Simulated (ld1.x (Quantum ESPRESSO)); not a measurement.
# A PAW potential for mercury, from input to tests, part 2 of 2

Do these settings give a usable potential? It is generated, then checked for transferability, scattering, ghosts and hardness.

ld1.x (Quantum ESPRESSO) 7.5; LDA (PW92), scalar-relativistic. The steps go on from the part before.

## (3) Testing the new file in other configurations

Input file Hg.test.in:

```
 &input
   title='Hg', zed=80., rel=1, dft='PW', iswitch=2,
   config='[Xe] 4f14 5d10 6s2 6p0'
 /
 &test
   file_pseudo='Hg.UPF', nconf=10,
   configts(1)='5s2 5p6 5d10 6s2 6p0',
   configts(2)='5s2 5p6 5d10 6s1 6p0',
   configts(3)='5s2 5p6 5d10 6s0 6p0',
   configts(4)='5s2 5p6 5d9 6s0 6p0',
   configts(5)='5s2 5p6 5d9 6s2 6p1',
   configts(6)='5s2 5p6 5d10 6s1 6p1',
   configts(7)='5s1 5p6 5d10 6s2 6p0',
   configts(8)='5s2 5p6 5d10 6s1.5 6p0',
   configts(9)='5s2 5p6 5d10 6s1 6p0', lsdts(9)=1,
   configts(10)='5s2 5p6 5d9 6s0 6p0', lsdts(10)=1
 /
```

The run is started by

```
$ ld1.x < Hg.test.in > Hg.test.out
```

Hg.test.out, the pseudopotential blocks:

```text
     ---------------------- Testing the pseudopotential ----------------------

     Hg
     scalar relativistic calculation

     atomic number is 80.00   valence charge is 20.00
     dft =SLA  PW   NOGX NOGC   lsd =0 sic =0 latt =0  beta=0.20 tr2=1.0E-14
     mesh =1279 r(mesh) =  98.78773 xmin = -7.00 dx = 0.01250

     n l     nl             e AE (Ry)        e PS (Ry)    De AE-PS (Ry)
     1 0     5S   1( 2.00)       -8.71392       -8.71385       -0.00007
     2 1     5P   1( 6.00)       -4.90681       -4.90676       -0.00005
     3 2     5D   1(10.00)       -0.74006       -0.74004       -0.00003
     2 0     6S   1( 2.00)       -0.52392       -0.52391       -0.00001
     3 1     6P   1( 0.00)       -0.08699       -0.08698       -0.00001

     eps = 8.2E-15  iter =  6

     Etot =  -39223.948284 Ry,  -19611.974142 Ha, -533669.003419 eV
     Etotps =  -989.885263 Ry,    -494.942631 Ha,  -13468.075111 eV

     Ekin =     516.497130 Ry,     258.248565 Ha,    7027.301446 eV
     Encl =   -1050.037462 Ry,    -525.018731 Ha,  -14286.487475 eV
     Ehrt =     262.878052 Ry,     131.439026 Ha,    3576.638105 eV
     Ecxc =    -719.222983 Ry,    -359.611491 Ha,   -9785.527188 eV
     (Ecc =    -194.724038 Ry,     -97.362019 Ha,   -2649.355505 eV)

     ---------------------- End of pseudopotential test ----------------------

     ---------------------- Testing the pseudopotential ----------------------

     Hg
     scalar relativistic calculation

     atomic number is 80.00   valence charge is 20.00
     dft =SLA  PW   NOGX NOGC   lsd =0 sic =0 latt =0  beta=0.20 tr2=1.0E-14
     mesh =1279 r(mesh) =  98.78773 xmin = -7.00 dx = 0.01250

     n l     nl             e AE (Ry)        e PS (Ry)    De AE-PS (Ry)
     1 0     5S   1( 2.00)       -9.38542       -9.38480       -0.00062
     2 1     5P   1( 6.00)       -5.58005       -5.58028        0.00023
     3 2     5D   1(10.00)       -1.40398       -1.40378       -0.00020
     2 0     6S   1( 1.00)       -1.11022       -1.11009       -0.00014
     3 1     6P   1( 0.00)       -0.56391       -0.56397        0.00006

     eps = 4.7E-15  iter = 13

     Etot =  -39223.136733 Ry,  -19611.568366 Ha, -533657.961707 eV
     Etotps =  -989.073507 Ry,    -494.536754 Ha,  -13457.030617 eV
     dEtot_ae =       0.811551 Ry
     dEtot_ps =       0.811755 Ry,   Delta E=      -0.000205 Ry

     Ekin =     515.593081 Ry,     257.796540 Ha,    7015.001235 eV
     Encl =   -1035.770186 Ry,    -517.885093 Ha,  -14092.371294 eV
     Ehrt =     249.831814 Ry,     124.915907 Ha,    3399.134992 eV
     Ecxc =    -718.728216 Ry,    -359.364108 Ha,   -9778.795550 eV
     (Ecc =    -194.724038 Ry,     -97.362019 Ha,   -2649.355505 eV)

     ---------------------- End of pseudopotential test ----------------------

     ---------------------- Testing the pseudopotential ----------------------

     Hg
     scalar relativistic calculation

     atomic number is 80.00   valence charge is 20.00
     dft =SLA  PW   NOGX NOGC   lsd =0 sic =0 latt =0  beta=0.20 tr2=1.0E-14
     mesh =1279 r(mesh) =  98.78773 xmin = -7.00 dx = 0.01250

     n l     nl             e AE (Ry)        e PS (Ry)    De AE-PS (Ry)
     1 0     5S   1( 2.00)      -10.13353      -10.13290       -0.00064
     2 1     5P   1( 6.00)       -6.32893       -6.32964        0.00071
     3 2     5D   1(10.00)       -2.13698       -2.13678       -0.00020
     2 0     6S   1( 0.00)       -1.74780       -1.74771       -0.00009
     3 1     6P   1( 0.00)       -1.10672       -1.10689        0.00017

     eps = 6.2E-15  iter = 18

     Etot =  -39221.711551 Ry,  -19610.855775 Ha, -533638.571119 eV
     Etotps =  -987.647997 Ry,    -493.823999 Ha,  -13437.635563 eV
     dEtot_ae =       2.236733 Ry
     dEtot_ps =       2.237265 Ry,   Delta E=      -0.000533 Ry

     Ekin =     513.916878 Ry,     256.958439 Ha,    6992.195330 eV
     Encl =   -1019.418284 Ry,    -509.709142 Ha,  -13869.892339 eV
     Ehrt =     236.029607 Ry,     118.014803 Ha,    3211.346395 eV
     Ecxc =    -718.176197 Ry,    -359.088099 Ha,   -9771.284951 eV
     (Ecc =    -194.724038 Ry,     -97.362019 Ha,   -2649.355505 eV)

     ---------------------- End of pseudopotential test ----------------------

     ---------------------- Testing the pseudopotential ----------------------

     Hg
     scalar relativistic calculation

     atomic number is 80.00   valence charge is 20.00
     dft =SLA  PW   NOGX NOGC   lsd =0 sic =0 latt =0  beta=0.20 tr2=1.0E-14
     mesh =1279 r(mesh) =  98.78773 xmin = -7.00 dx = 0.01250

     n l     nl             e AE (Ry)        e PS (Ry)    De AE-PS (Ry)
     1 0     5S   1( 2.00)      -11.23612      -11.23659        0.00046
     2 1     5P   1( 6.00)       -7.41270       -7.41424        0.00154
     3 2     5D   1( 9.00)       -3.14326       -3.14322       -0.00004
     2 0     6S   1( 0.00)       -2.54201       -2.54288        0.00088
     3 1     6P   1( 0.00)       -1.78597       -1.78614        0.00017

     eps = 2.8E-16  iter = 12

     Etot =  -39219.079082 Ry,  -19609.539541 Ha, -533602.754555 eV
     Etotps =  -985.015013 Ry,    -492.507507 Ha,  -13401.811992 eV
     dEtot_ae =       4.869202 Ry
     dEtot_ps =       4.870249 Ry,   Delta E=      -0.001048 Ry

     Ekin =     510.729465 Ry,     255.364732 Ha,    6948.828366 eV
     Encl =    -996.137223 Ry,    -498.068611 Ha,  -13553.137362 eV
     Ehrt =     217.427959 Ry,     108.713980 Ha,    2958.258093 eV
     Ecxc =    -717.035215 Ry,    -358.517607 Ha,   -9755.761090 eV
     (Ecc =    -194.724038 Ry,     -97.362019 Ha,   -2649.355505 eV)

     ---------------------- End of pseudopotential test ----------------------

     ---------------------- Testing the pseudopotential ----------------------

     Hg
     scalar relativistic calculation

     atomic number is 80.00   valence charge is 20.00
     dft =SLA  PW   NOGX NOGC   lsd =0 sic =0 latt =0  beta=0.20 tr2=1.0E-14
     mesh =1279 r(mesh) =  98.78773 xmin = -7.00 dx = 0.01250

     n l     nl             e AE (Ry)        e PS (Ry)    De AE-PS (Ry)
     1 0     5S   1( 2.00)       -9.11177       -9.11118       -0.00059
     2 1     5P   1( 6.00)       -5.29026       -5.29058        0.00031
     3 2     5D   1( 9.00)       -1.06251       -1.06193       -0.00057
     2 0     6S   1( 2.00)       -0.70118       -0.70090       -0.00028
     3 1     6P   1( 1.00)       -0.18972       -0.18971       -0.00000

     eps = 5.5E-16  iter = 14

     Etot =  -39223.186575 Ry,  -19611.593288 Ha, -533658.639846 eV
     Etotps =  -989.123804 Ry,    -494.561902 Ha,  -13457.714943 eV
     dEtot_ae =       0.761709 Ry
     dEtot_ps =       0.761458 Ry,   Delta E=       0.000250 Ry

     Ekin =     515.535315 Ry,     257.767658 Ha,    7014.215292 eV
     Encl =   -1042.154656 Ry,    -521.077328 Ha,  -14179.236434 eV
     Ehrt =     256.139635 Ry,     128.069817 Ha,    3484.957268 eV
     Ecxc =    -718.644098 Ry,    -359.322049 Ha,   -9777.651068 eV
     (Ecc =    -194.724038 Ry,     -97.362019 Ha,   -2649.355505 eV)

     ---------------------- End of pseudopotential test ----------------------

     ---------------------- Testing the pseudopotential ----------------------

     Hg
     scalar relativistic calculation

     atomic number is 80.00   valence charge is 20.00
     dft =SLA  PW   NOGX NOGC   lsd =0 sic =0 latt =0  beta=0.20 tr2=1.0E-14
     mesh =1279 r(mesh) =  98.78773 xmin = -7.00 dx = 0.01250

     n l     nl             e AE (Ry)        e PS (Ry)    De AE-PS (Ry)
     1 0     5S   1( 2.00)       -8.87664       -8.87607       -0.00057
     2 1     5P   1( 6.00)       -5.07024       -5.07073        0.00049
     3 2     5D   1(10.00)       -0.89602       -0.89580       -0.00022
     2 0     6S   1( 1.00)       -0.63856       -0.63836       -0.00021
     3 1     6P   1( 1.00)       -0.16750       -0.16754        0.00003

     eps = 1.1E-15  iter = 11

     Etot =  -39223.495347 Ry,  -19611.747674 Ha, -533662.840907 eV
     Etotps =  -989.432336 Ry,    -494.716168 Ha,  -13461.912736 eV
     dEtot_ae =       0.452936 Ry
     dEtot_ps =       0.452926 Ry,   Delta E=       0.000010 Ry

     Ekin =     515.890620 Ry,     257.945310 Ha,    7019.049456 eV
     Encl =   -1046.026085 Ry,    -523.013042 Ha,  -14231.909906 eV
     Ehrt =     259.740693 Ry,     129.870346 Ha,    3533.952160 eV
     Ecxc =    -719.037564 Ry,    -359.518782 Ha,   -9783.004446 eV
     (Ecc =    -194.724038 Ry,     -97.362019 Ha,   -2649.355505 eV)

     ---------------------- End of pseudopotential test ----------------------

     ---------------------- Testing the pseudopotential ----------------------

     Hg
     scalar relativistic calculation

     atomic number is 80.00   valence charge is 20.00
     dft =SLA  PW   NOGX NOGC   lsd =0 sic =0 latt =0  beta=0.20 tr2=1.0E-14
     mesh =1279 r(mesh) =  98.78773 xmin = -7.00 dx = 0.01250

     n l     nl             e AE (Ry)        e PS (Ry)    De AE-PS (Ry)
     1 0     5S   1( 1.00)       -9.83865       -9.83904        0.00039
     2 1     5P   1( 6.00)       -5.97881       -5.97971        0.00090
     3 2     5D   1(10.00)       -1.67740       -1.67648       -0.00091
     2 0     6S   1( 2.00)       -1.20895       -1.20845       -0.00050
     3 1     6P   1( 0.00)       -0.61795       -0.61778       -0.00017

     eps = 9.9E-15  iter = 17

     Etot =  -39214.692130 Ry,  -19607.346065 Ha, -533543.067028 eV
     Etotps =  -980.621318 Ry,    -490.310659 Ha,  -13342.032718 eV
     dEtot_ae =       9.256154 Ry
     dEtot_ps =       9.263945 Ry,   Delta E=      -0.007791 Ry

     Ekin =     502.773111 Ry,     251.386555 Ha,    6840.576656 eV
     Encl =   -1009.398063 Ry,    -504.699031 Ha,  -13733.560282 eV
     Ehrt =     243.768928 Ry,     121.884464 Ha,    3316.645229 eV
     Ecxc =    -717.765294 Ry,    -358.882647 Ha,   -9765.694322 eV
     (Ecc =    -194.724038 Ry,     -97.362019 Ha,   -2649.355505 eV)

     ---------------------- End of pseudopotential test ----------------------

     ---------------------- Testing the pseudopotential ----------------------

     Hg
     scalar relativistic calculation

     atomic number is 80.00   valence charge is 20.00
     dft =SLA  PW   NOGX NOGC   lsd =0 sic =0 latt =0  beta=0.20 tr2=1.0E-14
     mesh =1279 r(mesh) =  98.78773 xmin = -7.00 dx = 0.01250

     n l     nl             e AE (Ry)        e PS (Ry)    De AE-PS (Ry)
     1 0     5S   1( 2.00)       -9.03878       -9.03842       -0.00036
     2 1     5P   1( 6.00)       -5.23263       -5.23271        0.00008
     3 2     5D   1(10.00)       -1.06203       -1.06192       -0.00011
     2 0     6S   1( 1.50)       -0.80921       -0.80914       -0.00007
     3 1     6P   1( 0.00)       -0.31399       -0.31401        0.00002

     eps = 2.9E-15  iter = 10

     Etot =  -39223.615843 Ry,  -19611.807922 Ha, -533664.480339 eV
     Etotps =  -989.552727 Ry,    -494.776363 Ha,  -13463.550732 eV
     dEtot_ae =       0.332440 Ry
     dEtot_ps =       0.332536 Ry,   Delta E=      -0.000095 Ry

     Ekin =     516.135485 Ry,     258.067742 Ha,    7022.381016 eV
     Encl =   -1043.186125 Ry,    -521.593063 Ha,  -14193.270290 eV
     Ehrt =     256.482387 Ry,     128.241193 Ha,    3489.620648 eV
     Ecxc =    -718.984474 Ry,    -359.492237 Ha,   -9782.282107 eV
     (Ecc =    -194.724038 Ry,     -97.362019 Ha,   -2649.355505 eV)

     ---------------------- End of pseudopotential test ----------------------

     ---------------------- Testing the pseudopotential ----------------------

     Hg
     scalar relativistic calculation

     atomic number is 80.00   valence charge is 20.00
     dft =SLA  PW   NOGX NOGC   lsd =1 sic =0 latt =0  beta=0.20 tr2=1.0E-14
     mesh =1279 r(mesh) =  98.78773 xmin = -7.00 dx = 0.01250

     n l     nl             e AE (Ry)        e PS (Ry)    De AE-PS (Ry)
     1 0     5S   1( 1.00)       -9.38513       -9.38452       -0.00061
     2 1     5P   1( 3.00)       -5.58099       -5.58117        0.00019
     3 2     5D   1( 5.00)       -1.41278       -1.41256       -0.00022
     2 0     6S   1( 1.00)       -1.13310       -1.13296       -0.00013
     3 1     6P   1( 0.00)       -0.58356       -0.58362        0.00005
     1 0     5S   2( 1.00)       -9.38221       -9.38164       -0.00057
     2 1     5P   2( 3.00)       -5.57572       -5.57600        0.00028
     3 2     5D   2( 5.00)       -1.39158       -1.39143       -0.00016
     2 0     6S   2( 0.00)       -1.08173       -1.08161       -0.00012
     3 1     6P   2( 0.00)       -0.53848       -0.53855        0.00007

     eps = 2.1E-15  iter = 11

     Etot =  -39223.149479 Ry,  -19611.574739 Ha, -533658.135126 eV
     Etotps =  -989.086248 Ry,    -494.543124 Ha,  -13457.203962 eV
     dEtot_ae =       0.798805 Ry
     dEtot_ps =       0.799015 Ry,   Delta E=      -0.000210 Ry

     Ekin =     515.616014 Ry,     257.808007 Ha,    7015.313253 eV
     Encl =   -1035.817517 Ry,    -517.908759 Ha,  -14093.015272 eV
     Ehrt =     249.859601 Ry,     124.929801 Ha,    3399.513057 eV
     Ecxc =    -718.744346 Ry,    -359.372173 Ha,   -9779.015000 eV
     (Ecc =    -194.724038 Ry,     -97.362019 Ha,   -2649.355505 eV)

     ---------------------- End of pseudopotential test ----------------------

     ---------------------- Testing the pseudopotential ----------------------

     Hg
     scalar relativistic calculation

     atomic number is 80.00   valence charge is 20.00
     dft =SLA  PW   NOGX NOGC   lsd =1 sic =0 latt =0  beta=0.20 tr2=1.0E-14
     mesh =1279 r(mesh) =  98.78773 xmin = -7.00 dx = 0.01250

     n l     nl             e AE (Ry)        e PS (Ry)    De AE-PS (Ry)
     1 0     5S   1( 1.00)      -11.25437      -11.25468        0.00031
     2 1     5P   1( 3.00)       -7.43410       -7.43556        0.00146
     3 2     5D   1( 5.00)       -3.16576       -3.16572       -0.00004
     2 0     6S   1( 0.00)       -2.55551       -2.55630        0.00078
     3 1     6P   1( 0.00)       -1.79476       -1.79493        0.00017
     1 0     5S   2( 1.00)      -11.21628      -11.21686        0.00058
     2 1     5P   2( 3.00)       -7.38961       -7.39121        0.00160
     3 2     5D   2( 4.00)       -3.11908       -3.11903       -0.00005
     2 0     6S   2( 0.00)       -2.52742       -2.52839        0.00097
     3 1     6P   2( 0.00)       -1.77647       -1.77664        0.00017

     eps = 6.7E-16  iter = 12

     Etot =  -39219.090742 Ry,  -19609.545371 Ha, -533602.913198 eV
     Etotps =  -985.026679 Ry,    -492.513340 Ha,  -13401.970716 eV
     dEtot_ae =       4.857542 Ry
     dEtot_ps =       4.858583 Ry,   Delta E=      -0.001042 Ry

     Ekin =     510.754866 Ry,     255.377433 Ha,    6949.173969 eV
     Encl =    -996.169050 Ry,    -498.084525 Ha,  -13553.570394 eV
     Ehrt =     217.435960 Ry,     108.717980 Ha,    2958.366944 eV
     Ecxc =    -717.048455 Ry,    -358.524228 Ha,   -9755.941235 eV
     (Ecc =    -194.724038 Ry,     -97.362019 Ha,   -2649.355505 eV)

     ---------------------- End of pseudopotential test ----------------------
```

Energies count from the reference configuration 5s2 5p6 5d10 6s2 6p0; the error is all-electron less pseudo. Spin-polarised rows fill open shells by Hund's rule and count from the unpolarised reference.

| valence configuration | charge | ΔE all-electron (eV) | error AE − PS (meV) |
| --- | --- | --- | --- |
| 5s2 5p6 5d10 6s1 6p0 | +1 | 11.042 | -2.8 |
| 5s2 5p6 5d10 6s0 6p0 | +2 | 30.432 | -7.3 |
| 5s2 5p6 5d9 6s0 6p0 | +3 | 66.249 | -14 |
| 5s2 5p6 5d9 6s2 6p1 | 0 | 10.364 | +3.4 |
| 5s2 5p6 5d10 6s1 6p1 | 0 | 6.163 | +0.1 |
| 5s1 5p6 5d10 6s2 6p0 | +1 | 125.936 | -106 |
| 5s2 5p6 5d10 6s1.5 6p0 | +0.5 | 4.523 | -1.3 |
| 5s2 5p6 5d10 6s1 6p0 (spin-polarised) | +1 | 10.868 | -2.9 |
| 5s2 5p6 5d9 6s0 6p0 (spin-polarised) | +3 | 66.090 | -14 |

## (4) Scattering by logarithmic derivatives

Taken from the files of the generation run. The phase is arctan(r·u′/u) with u = r·R, unwrapped, with energies in Ry. A pole is an energy at which the radial function vanishes at the test radius. The pseudo phase is shifted by a multiple of π to meet the all-electron one at the reference energy. Levels narrower than the energy grid can be missing from the poles. Left out: p, where the overlap operator is not positive , so their phases aren't trusted. The last column is the largest difference on the grid between −1 and +1 Ry.

| channel | radius (bohr) | reference (Ry) | poles AE | poles PS | window around the reference with phases within 0.05 rad (Ry) | largest difference near zero (rad) |
| --- | --- | --- | --- | --- | --- | --- |
| s | 2.01 | -0.52 | -8.64, 4.95 | -8.64, 4.16 | below 4.6 | 0.010 |
| d | 2.01 | -0.74 | 0.31 | 0.31 | below 4.5 | 0.000 |

Phases (rad) along the scan:

| E (Ry) | s AE | s PS | d AE | d PS |
| --- | --- | --- | --- | --- |
| -11.00 | 1.398 | 1.398 | 1.418 | 1.418 |
| -10.52 | 1.391 | 1.390 | 1.414 | 1.414 |
| -10.04 | 1.380 | 1.380 | 1.411 | 1.410 |
| -9.56 | 1.362 | 1.361 | 1.406 | 1.406 |
| -9.08 | 1.301 | 1.301 | 1.402 | 1.401 |
| -8.60 | -1.613 | -1.613 | 1.397 | 1.396 |
| -8.12 | -1.723 | -1.724 | 1.391 | 1.391 |
| -7.64 | -1.748 | -1.748 | 1.385 | 1.385 |
| -7.16 | -1.763 | -1.763 | 1.378 | 1.377 |
| -6.68 | -1.776 | -1.776 | 1.370 | 1.370 |
| -6.20 | -1.788 | -1.789 | 1.361 | 1.361 |
| -5.72 | -1.802 | -1.803 | 1.351 | 1.350 |
| -5.24 | -1.818 | -1.819 | 1.338 | 1.338 |
| -4.76 | -1.835 | -1.837 | 1.324 | 1.323 |
| -4.28 | -1.856 | -1.858 | 1.305 | 1.305 |
| -3.80 | -1.882 | -1.883 | 1.282 | 1.282 |
| -3.32 | -1.914 | -1.915 | 1.250 | 1.250 |
| -2.84 | -1.956 | -1.957 | 1.203 | 1.203 |
| -2.36 | -2.013 | -2.014 | 1.127 | 1.126 |
| -1.88 | -2.094 | -2.095 | 0.973 | 0.972 |
| -1.40 | -2.220 | -2.221 | 0.532 | 0.531 |
| -0.92 | -2.433 | -2.434 | -0.685 | -0.685 |
| -0.44 | -2.812 | -2.812 | -1.310 | -1.310 |
| 0.04 | -3.380 | -3.382 | -1.510 | -1.510 |
| 0.52 | -3.886 | -3.893 | -1.607 | -1.607 |
| 1.00 | -4.187 | -4.197 | -1.671 | -1.672 |
| 1.48 | -4.358 | -4.370 | -1.722 | -1.723 |
| 1.96 | -4.464 | -4.479 | -1.769 | -1.770 |
| 2.44 | -4.535 | -4.553 | -1.818 | -1.820 |
| 2.92 | -4.587 | -4.608 | -1.875 | -1.879 |
| 3.40 | -4.627 | -4.653 | -1.947 | -1.956 |
| 3.88 | -4.658 | -4.691 | -2.050 | -2.067 |
| 4.36 | -4.685 | -4.727 | -2.211 | -2.248 |
| 4.84 | -4.708 | -4.765 | -2.491 | -2.579 |

## (5) Plane-wave convergence, by spherical Bessel functions

This step uses the generator's waves and projectors in a separate script. Basis: spherical Bessel functions vanishing at 20 bohr, q² up to the cutoff; potential fixed at the reference.

No cutoffs are read. The overlap operator is not positive in p (lowest eigenvalue -0.126), so the test is not defined there. The ghost test is not conclusive.

## (6) Results

This closing draws on all 2 parts.

| quantity | value |
| --- | --- |
| cutoffs | not determined |
| bound ghosts | not determined |
| largest test error (AE − PS), unpolarised tests | -106 meV, for 5s1 5p6 5d10 6s2 6p0 |
| largest phase difference near zero energy, channels read | 0.010 rad |
| lowest eigenvalue of the overlap (Bessel basis) | -0.126 (p) |

The overlap operator is not positive definite in p, so a plane-wave run would break down once the basis is large enough. By total energies transferability is fair for so large an energy: the largest error is 106 meV on 125.9 eV, for 5s1 5p6 5d10 6s2 6p0. That test lies far up in energy; among those under 40 eV, nearer to bonding, the largest error is 7.3 meV. No cutoffs are read. Ghosts could not be judged. Near zero energy the phases of the channels with partial waves that could be evaluated agree within 0.010 rad. All of this concerns the isolated atom, not yet a solid.

Time and hardware: the run behind this took 3.2 s of wall time on one thread of Arm Neoverse V1. The machine was shared with other jobs, which can slow a run.
